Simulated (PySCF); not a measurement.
# C₃H₇AlClN: NMR shifts at several levels of theory, part 2 of 2

PySCF 2.14.0. Atoms count from 0.

## (8) Nuclear shieldings: PBE0/cc-pVTZ

What the job is given:

```
{"job": {"kind": "nmr", "xc": "PBE0", "basis": "cc-pVTZ", "pop": true}, "charge": 0, "multiplicity": 1}
C     -2.198673     0.522678    -0.419082
C     -1.437641    -0.702148     0.089788
C     -0.001123    -0.548410    -0.043619
N      1.131549    -0.379321    -0.162045
Al     3.099636     0.084349    -0.255484
Cl     2.875412     1.919427    -1.355445
H     -1.992612     0.704057    -1.482881
H     -3.277449     0.356984    -0.297067
H     -1.919516     1.423974     0.143837
H     -1.723335    -1.613990    -0.459764
H     -1.646632    -0.894447     1.154932
H      3.414749     0.255176     1.296739
H      3.683390    -1.144171    -1.081636
```

Level: GIAO PBE0/cc-pVTZ NMR shielding, non-relativistic, gas phase.

The log of the run:

```text
coarse grid: 11912 points
cycle   1  E = -875.5256174544  dE =  3.253e-01  |g| = 4.672e-01  |ddm| = 6.910e+00
cycle   2  E = -875.4263790794  dE =  9.924e-02  |g| = 8.618e-01  |ddm| = 1.755e+00
cycle   3  E = -875.5788549120  dE = -1.525e-01  |g| = 1.704e-01  |ddm| = 1.033e+00
cycle   4  E = -875.5848531529  dE = -5.998e-03  |g| = 4.922e-02  |ddm| = 2.699e-01
cycle   5  E = -875.5854016691  dE = -5.485e-04  |g| = 6.907e-03  |ddm| = 7.186e-02
cycle   6  E = -875.5854124595  dE = -1.079e-05  |g| = 1.860e-03  |ddm| = 1.253e-02
cycle   7  E = -875.5854132704  dE = -8.109e-07  |g| = 4.398e-04  |ddm| = 3.644e-03
final grid: 105856 points
cycle   8  E = -875.5932055880  dE = -5.274e-05  |g| = 5.612e-03  |ddm| = 1.117e-01
cycle   9  E = -875.5932042755  dE =  1.313e-06  |g| = 5.984e-03  |ddm| = 1.996e-02
cycle  10  E = -875.5932126741  dE = -8.399e-06  |g| = 1.390e-03  |ddm| = 9.908e-03
cycle  11  E = -875.5932130499  dE = -3.757e-07  |g| = 4.355e-04  |ddm| = 1.860e-03
cycle  12  E = -875.5932130871  dE = -3.722e-08  |g| = 8.401e-05  |ddm| = 5.383e-04
cycle  13  E = -875.5932130888  dE = -1.675e-09  |g| = 1.734e-05  |ddm| = 1.487e-04
cycle  14  E = -875.5932130889  dE = -7.185e-11  |g| = 2.939e-06  |ddm| = 2.964e-05
converged SCF energy = -875.5932130889

GIAO shielding tensors (ppm)
atom      isotropic    diamagn.    paramagn.     s11        s22        s33       span
  0 C      176.826     241.595     -64.769    169.167    172.571    188.740     19.573
  1 C      175.189     243.030     -67.841    161.264    175.957    188.347     27.083
  2 C       60.186     276.493    -216.307    -44.402    -42.575    267.534    311.936
  3 N       32.773     315.854    -283.081   -111.480   -106.536    316.333    427.813
  4 Al     439.241     799.289    -360.048    390.782    444.575    482.365     91.584
  5 Cl     998.186    1148.645    -150.459    913.054   1031.357   1050.146    137.093
  6 H       29.811      29.388       0.422     25.900     28.101     35.431      9.531
  7 H       30.041      28.170       1.871     25.509     27.225     37.387     11.878
  8 H       29.804      29.793       0.011     25.904     28.100     35.409      9.505
  9 H       28.811      28.872      -0.061     23.839     27.470     35.123     11.284
 10 H       28.784      29.477      -0.693     23.832     27.476     35.043     11.211
 11 H       27.000      29.026      -2.026     24.155     24.964     31.882      7.726
 12 H       27.086      28.287      -1.201     24.146     24.968     32.145      7.999
```

It took 57 s on 1 thread of Arm Neoverse V1, shared host; peak memory 1.1 GiB.

This run: δ C2 127.1, C1 12.1, C0 10.5, N3 234.0, H11 4.25, H9 2.49 ppm (means over like atoms).

## (9) Shielding tensors: PBE0/aug-cc-pVDZ

Settings changed since step 8:

```diff
@@ -1,2 +1,2 @@
-{"job": {"kind": "nmr", "xc": "PBE0", "basis": "cc-pVTZ", "pop": true}, "charge": 0, "multiplicity": 1}
+{"job": {"kind": "nmr", "xc": "PBE0", "basis": "aug-cc-pVDZ", "pop": true}, "charge": 0, "multiplicity": 1}
 C     -2.198673     0.522678    -0.419082
```

With the program's defaults for keys left out, this is: GIAO PBE0/aug-cc-pVDZ NMR shielding, non-relativistic, gas phase.

The log of the run:

```text
coarse grid: 11912 points
cycle   1  E = -875.4461708231  dE =  3.692e-01  |g| = 4.484e-01  |ddm| = 1.057e+01
cycle   2  E = -875.3448931444  dE =  1.013e-01  |g| = 8.437e-01  |ddm| = 2.559e+00
cycle   3  E = -875.4990719846  dE = -1.542e-01  |g| = 1.570e-01  |ddm| = 1.626e+00
cycle   4  E = -875.5047735769  dE = -5.702e-03  |g| = 3.980e-02  |ddm| = 3.736e-01
cycle   5  E = -875.5051670460  dE = -3.935e-04  |g| = 5.542e-03  |ddm| = 1.039e-01
cycle   6  E = -875.5051749071  dE = -7.861e-06  |g| = 1.509e-03  |ddm| = 1.970e-02
final grid: 105856 points
cycle   7  E = -875.5255007322  dE = -1.866e-05  |g| = 6.340e-03  |ddm| = 1.893e-01
cycle   8  E = -875.5254974624  dE =  3.270e-06  |g| = 7.315e-03  |ddm| = 3.402e-02
cycle   9  E = -875.5255107679  dE = -1.331e-05  |g| = 1.653e-03  |ddm| = 1.538e-02
cycle  10  E = -875.5255113547  dE = -5.868e-07  |g| = 2.483e-04  |ddm| = 2.492e-03
cycle  11  E = -875.5255113682  dE = -1.350e-08  |g| = 4.865e-05  |ddm| = 8.824e-04
cycle  12  E = -875.5255113689  dE = -6.366e-10  |g| = 1.395e-05  |ddm| = 1.803e-04
converged SCF energy = -875.5255113689

GIAO shielding tensors (ppm)
atom      isotropic    diamagn.    paramagn.     s11        s22        s33       span
  0 C      184.615     206.509     -21.894    177.520    181.009    195.315     17.795
  1 C      182.968     227.478     -44.510    169.474    183.635    195.795     26.321
  2 C       72.131     268.942    -196.812    -26.783    -25.215    268.390    295.172
  3 N       49.910     336.954    -287.045    -86.363    -81.841    317.934    404.297
  4 Al     487.025     797.709    -310.684    452.145    489.031    519.899     67.754
  5 Cl    1018.753    1144.786    -126.033    934.243   1046.732   1075.284    141.041
  6 H       29.879      27.302       2.577     26.043     28.216     35.379      9.335
  7 H       30.092      29.386       0.706     25.605     27.355     37.316     11.711
  8 H       29.879      27.174       2.706     26.057     28.225     35.357      9.300
  9 H       28.867      27.029       1.839     23.940     27.586     35.076     11.136
 10 H       28.844      27.484       1.360     23.937     27.594     35.000     11.063
 11 H       26.872      26.493       0.380     23.927     24.838     31.852      7.925
 12 H       26.950      26.393       0.557     23.929     24.810     32.111      8.183
```

It took 28 s on 1 thread of Arm Neoverse V1, shared host; peak memory 0.95 GiB.

Key values: δ C2 123.0, C1 12.1, C0 10.5, N3 219.9, H11 4.48, H9 2.54 ppm (means over like atoms).

## (10) Shielding tensors: PBE0/IGLO-III

Settings changed since step 9:

```diff
@@ -1,2 +1,2 @@
-{"job": {"kind": "nmr", "xc": "PBE0", "basis": "aug-cc-pVDZ", "pop": true}, "charge": 0, "multiplicity": 1}
+{"job": {"kind": "nmr", "xc": "PBE0", "basis": "IGLO-III", "pop": true}, "charge": 0, "multiplicity": 1}
 C     -2.198673     0.522678    -0.419082
```

Level: GIAO PBE0/IGLO-III NMR shielding, non-relativistic, gas phase.

The log of the run:

```text
coarse grid: 11912 points
cycle   1  E = -875.5156014258  dE =  2.631e-01  |g| = 4.918e-01  |ddm| = 2.682e+00
cycle   2  E = -875.4135371280  dE =  1.021e-01  |g| = 8.754e-01  |ddm| = 1.027e+00
cycle   3  E = -875.5678976794  dE = -1.544e-01  |g| = 1.833e-01  |ddm| = 4.573e-01
cycle   4  E = -875.5742785717  dE = -6.381e-03  |g| = 6.797e-02  |ddm| = 1.595e-01
cycle   5  E = -875.5752518837  dE = -9.733e-04  |g| = 6.850e-03  |ddm| = 3.989e-02
cycle   6  E = -875.5752604140  dE = -8.530e-06  |g| = 2.829e-03  |ddm| = 7.224e-03
final grid: 105856 points
cycle   7  E = -875.5854338044  dE = -8.036e-05  |g| = 7.367e-03  |ddm| = 5.700e-02
cycle   8  E = -875.5854276451  dE =  6.159e-06  |g| = 8.741e-03  |ddm| = 7.589e-03
cycle   9  E = -875.5854449216  dE = -1.728e-05  |g| = 2.451e-03  |ddm| = 4.295e-03
cycle  10  E = -875.5854461001  dE = -1.178e-06  |g| = 5.437e-04  |ddm| = 1.079e-03
cycle  11  E = -875.5854461587  dE = -5.854e-08  |g| = 8.948e-05  |ddm| = 2.760e-04
cycle  12  E = -875.5854461605  dE = -1.812e-09  |g| = 2.108e-05  |ddm| = 7.335e-05
cycle  13  E = -875.5854461606  dE = -1.087e-10  |g| = 2.585e-06  |ddm| = 1.641e-05
converged SCF energy = -875.5854461606

GIAO shielding tensors (ppm)
atom      isotropic    diamagn.    paramagn.     s11        s22        s33       span
  0 C      173.206     245.109     -71.903    165.328    168.960    185.330     20.002
  1 C      171.366     247.379     -76.013    157.209    172.145    184.745     27.536
  2 C       53.733     261.056    -207.324    -53.708    -51.935    266.841    320.550
  3 N       22.478     328.031    -305.553   -126.806   -121.360    315.599    442.405
  4 Al     440.861     803.741    -362.880    384.025    451.484    487.074    103.049
  5 Cl     994.882    1150.329    -155.447    904.689   1025.382   1054.575    149.886
  6 H       29.891      29.026       0.865     25.955     28.223     35.496      9.541
  7 H       30.126      25.869       4.257     25.556     27.387     37.434     11.878
  8 H       29.883      29.784       0.098     25.961     28.224     35.463      9.502
  9 H       28.852      28.149       0.703     23.820     27.578     35.159     11.339
 10 H       28.824      29.072      -0.248     23.805     27.584     35.082     11.276
 11 H       27.037      29.411      -2.374     24.203     25.022     31.887      7.684
 12 H       27.119      29.091      -1.971     24.198     25.009     32.151      7.953
```

Wall time 59 s (1 thread of Arm Neoverse V1, shared host); peak memory 1.2 GiB.

This run: δ C2 130.0, C1 12.4, C0 10.6, N3 238.1, H11 4.30, H9 2.54 ppm (means over like atoms).

## (11) NMR shieldings: PBE0/pcSseg-0

Settings changed since step 10:

```diff
@@ -1,2 +1,2 @@
-{"job": {"kind": "nmr", "xc": "PBE0", "basis": "IGLO-III", "pop": true}, "charge": 0, "multiplicity": 1}
+{"job": {"kind": "nmr", "xc": "PBE0", "basis": "pcSseg-0", "pop": true}, "charge": 0, "multiplicity": 1}
 C     -2.198673     0.522678    -0.419082
```

Method: GIAO PBE0/pcSseg-0 NMR shielding, non-relativistic, gas phase.

The log of the run:

```text
coarse grid: 11912 points
cycle   1  E = -874.1942853038  dE =  2.551e-01  |g| = 4.335e-01  |ddm| = 3.545e+00
cycle   2  E = -874.1050793381  dE =  8.921e-02  |g| = 8.156e-01  |ddm| = 1.572e+00
cycle   3  E = -874.2448287916  dE = -1.397e-01  |g| = 1.608e-01  |ddm| = 7.751e-01
cycle   4  E = -874.2506246201  dE = -5.796e-03  |g| = 3.486e-02  |ddm| = 1.952e-01
cycle   5  E = -874.2509042640  dE = -2.796e-04  |g| = 5.037e-03  |ddm| = 3.676e-02
cycle   6  E = -874.2509105223  dE = -6.258e-06  |g| = 1.473e-03  |ddm| = 6.828e-03
final grid: 105856 points
cycle   7  E = -874.3157974628  dE = -1.212e-05  |g| = 4.688e-03  |ddm| = 1.820e-02
cycle   8  E = -874.3157958210  dE =  1.642e-06  |g| = 5.406e-03  |ddm| = 9.679e-03
cycle   9  E = -874.3158025762  dE = -6.755e-06  |g| = 1.519e-03  |ddm| = 5.474e-03
cycle  10  E = -874.3158030640  dE = -4.878e-07  |g| = 1.337e-04  |ddm| = 1.138e-03
cycle  11  E = -874.3158030680  dE = -3.926e-09  |g| = 3.915e-05  |ddm| = 2.565e-04
cycle  12  E = -874.3158030684  dE = -4.297e-10  |g| = 7.218e-06  |ddm| = 6.922e-05
converged SCF energy = -874.3158030684

GIAO shielding tensors (ppm)
atom      isotropic    diamagn.    paramagn.     s11        s22        s33       span
  0 C      182.062     242.830     -60.769    173.364    178.095    194.726     21.362
  1 C      180.053     239.321     -59.268    163.110    177.733    199.316     36.206
  2 C       57.580     281.929    -224.349    -49.162    -47.022    268.923    318.085
  3 N       33.273     342.987    -309.714   -113.100   -108.269    321.188    434.288
  4 Al     413.358     792.792    -379.433    361.308    426.456    452.311     91.003
  5 Cl    1049.486    1148.608     -99.121    976.694   1019.069   1152.695    176.001
  6 H       31.068      27.355       3.713     26.840     29.535     36.828      9.987
  7 H       31.449      27.928       3.522     26.627     28.380     39.341     12.715
  8 H       31.062      27.267       3.795     26.837     29.552     36.797      9.960
  9 H       30.363      27.862       2.501     24.817     29.344     36.929     12.112
 10 H       30.334      27.706       2.628     24.793     29.374     36.834     12.041
 11 H       27.668      29.014      -1.346     24.353     26.031     32.622      8.269
 12 H       27.762      28.604      -0.842     24.446     25.968     32.870      8.425
```

Wall time 7 s (1 thread of Arm Neoverse V1, shared host); peak memory 0.46 GiB.

In short: δ C2 135.9, C1 13.5, C0 11.5, N3 232.7, H11 5.12, H9 2.48 ppm (means over like atoms).

## (12) Shielding tensors: PBE0/pcSseg-2

Settings changed since step 11:

```diff
@@ -1,2 +1,2 @@
-{"job": {"kind": "nmr", "xc": "PBE0", "basis": "pcSseg-0", "pop": true}, "charge": 0, "multiplicity": 1}
+{"job": {"kind": "nmr", "xc": "PBE0", "basis": "pcSseg-2", "pop": true}, "charge": 0, "multiplicity": 1}
 C     -2.198673     0.522678    -0.419082
```

Level: GIAO PBE0/pcSseg-2 NMR shielding, non-relativistic, gas phase.

The log of the run:

```text
coarse grid: 11912 points
cycle   1  E = -875.5306411295  dE =  3.099e-01  |g| = 4.726e-01  |ddm| = 2.539e+00
cycle   2  E = -875.4301906998  dE =  1.005e-01  |g| = 8.660e-01  |ddm| = 8.677e-01
cycle   3  E = -875.5841554432  dE = -1.540e-01  |g| = 1.721e-01  |ddm| = 4.802e-01
cycle   4  E = -875.5901909349  dE = -6.035e-03  |g| = 5.393e-02  |ddm| = 1.390e-01
cycle   5  E = -875.5908073605  dE = -6.164e-04  |g| = 6.119e-03  |ddm| = 3.447e-02
cycle   6  E = -875.5908141659  dE = -6.805e-06  |g| = 2.555e-03  |ddm| = 6.207e-03
final grid: 105856 points
cycle   7  E = -875.6028932134  dE = -7.339e-05  |g| = 7.470e-03  |ddm| = 4.631e-02
cycle   8  E = -875.6028875341  dE =  5.679e-06  |g| = 8.583e-03  |ddm| = 9.614e-03
cycle   9  E = -875.6029042370  dE = -1.670e-05  |g| = 2.389e-03  |ddm| = 5.548e-03
cycle  10  E = -875.6029053446  dE = -1.108e-06  |g| = 6.350e-04  |ddm| = 1.315e-03
cycle  11  E = -875.6029054256  dE = -8.103e-08  |g| = 7.168e-05  |ddm| = 3.389e-04
cycle  12  E = -875.6029054267  dE = -1.080e-09  |g| = 2.192e-05  |ddm| = 7.301e-05
cycle  13  E = -875.6029054268  dE = -1.214e-10  |g| = 3.773e-06  |ddm| = 2.170e-05
converged SCF energy = -875.6029054268

GIAO shielding tensors (ppm)
atom      isotropic    diamagn.    paramagn.     s11        s22        s33       span
  0 C      173.244     240.847     -67.604    165.391    169.024    185.317     19.926
  1 C      171.458     242.719     -71.261    157.315    172.170    184.887     27.572
  2 C       52.332     271.024    -218.691    -55.947    -54.066    267.010    322.956
  3 N       21.691     340.572    -318.881   -127.830   -122.732    315.634    443.464
  4 Al     437.063     791.549    -354.486    382.527    445.542    483.120    100.592
  5 Cl     994.508    1149.550    -155.042    906.827   1030.090   1046.608    139.781
  6 H       29.751      29.524       0.227     25.774     28.025     35.454      9.680
  7 H       29.984      27.059       2.925     25.391     27.167     37.393     12.002
  8 H       29.747      30.217      -0.470     25.782     28.031     35.428      9.646
  9 H       28.765      28.346       0.420     23.751     27.397     35.148     11.397
 10 H       28.739      29.349      -0.610     23.741     27.405     35.072     11.331
 11 H       27.006      28.465      -1.458     24.179     25.058     31.783      7.604
 12 H       27.086      27.740      -0.654     24.176     25.041     32.039      7.863
```

It took 95 s on 1 thread of Arm Neoverse V1, shared host; peak memory 1.4 GiB.

This run: δ C2 131.8, C1 12.7, C0 10.9, N3 240.0, H11 4.20, H9 2.49 ppm (means over like atoms).

## (13) Comparing the runs: NMR shifts

Shifts (ppm) of some atoms, chosen among heavy atoms and hydrogens apart, means over like atoms, with basis size and wall time:

```csv
run,C2,C1,H11,H6,N3,Al4,Cl5,functions,time
PBE0/6-31G*,115.0,11.2,4.60,1.44,204.4,51.6,-88,106,11 s
"PBE0/6-311+G(2d,p)",127.2,11.6,4.48,1.36,230.5,52.8,-41,220,39 s
PBE0/def2-SVP,119.1,9.3,4.15,1.27,221.9,41.6,-47,127,12 s
PBE0/def2-TZVP,128.7,12.6,4.45,1.39,236.5,48.2,-59,240,36 s
PBE0/cc-pVDZ,120.9,12.9,4.23,1.35,223.4,44.6,-58,127,14 s
PBE0/cc-pVTZ,127.1,12.1,4.25,1.41,234.0,53.4,-46,286,57 s
PBE0/aug-cc-pVDZ,123.0,12.1,4.48,1.44,219.9,54.1,-51,209,28 s
PBE0/IGLO-III,130.0,12.4,4.30,1.41,238.1,44.0,-50,298,59 s
PBE0/pcSseg-0,135.9,13.5,5.12,1.64,232.7,62.6,-97,76,7 s
PBE0/pcSseg-2,131.8,12.7,4.20,1.42,240.0,48.2,-54,328,95 s
```

## (14) What came out

This closing draws on all 2 parts.

| quantity | value |
| --- | --- |
| point group | C1 |
| rotational constants (main isotopes) | 4.15, 0.91, 0.76 GHz |
| 13C shifts against TMS (PBE0/6-31G*) | 115.0, 11.2, 10.3 ppm |
| 1H shifts against TMS (PBE0/6-31G*, means over atoms taken as alike) | 4.60, 2.35, 1.44 ppm |
| 15N shifts against NH3 (PBE0/6-31G*) | 204.4 ppm |
| 27Al shifts against AlH4- (PBE0/6-31G*) | 51.6 ppm |
| 35Cl shifts against HCl (PBE0/6-31G*) | -88 ppm |
| range of the shift of Cl5 | -97 to -41 ppm |

Single values in the summary come from the first sound run of each kind (PBE0/6-31G*), which need not be the best level. The start of the PBE0/def2-SVP relaxation was shaken at random by about 0.01 Å, so part of the energy gained, and of the first lengths quoted, undoes that. Relaxing lowered the energy by 0.419 eV in 45 steps; the close pair that moved most is Al4–Cl5, from 2.053 to 2.151 Å. At PBE0/6-31G*: Shielding is most anisotropic at N3 (span 401 ppm, paramagnetic term -275 ppm). Across the 10 runs the shift of Cl5 moves most, between -97 (PBE0/pcSseg-0) and -41 ppm (PBE0/6-311+G(2d,p)). The geometry optimisation behind these runs did not converge, so the values belong to an unrelaxed structure.
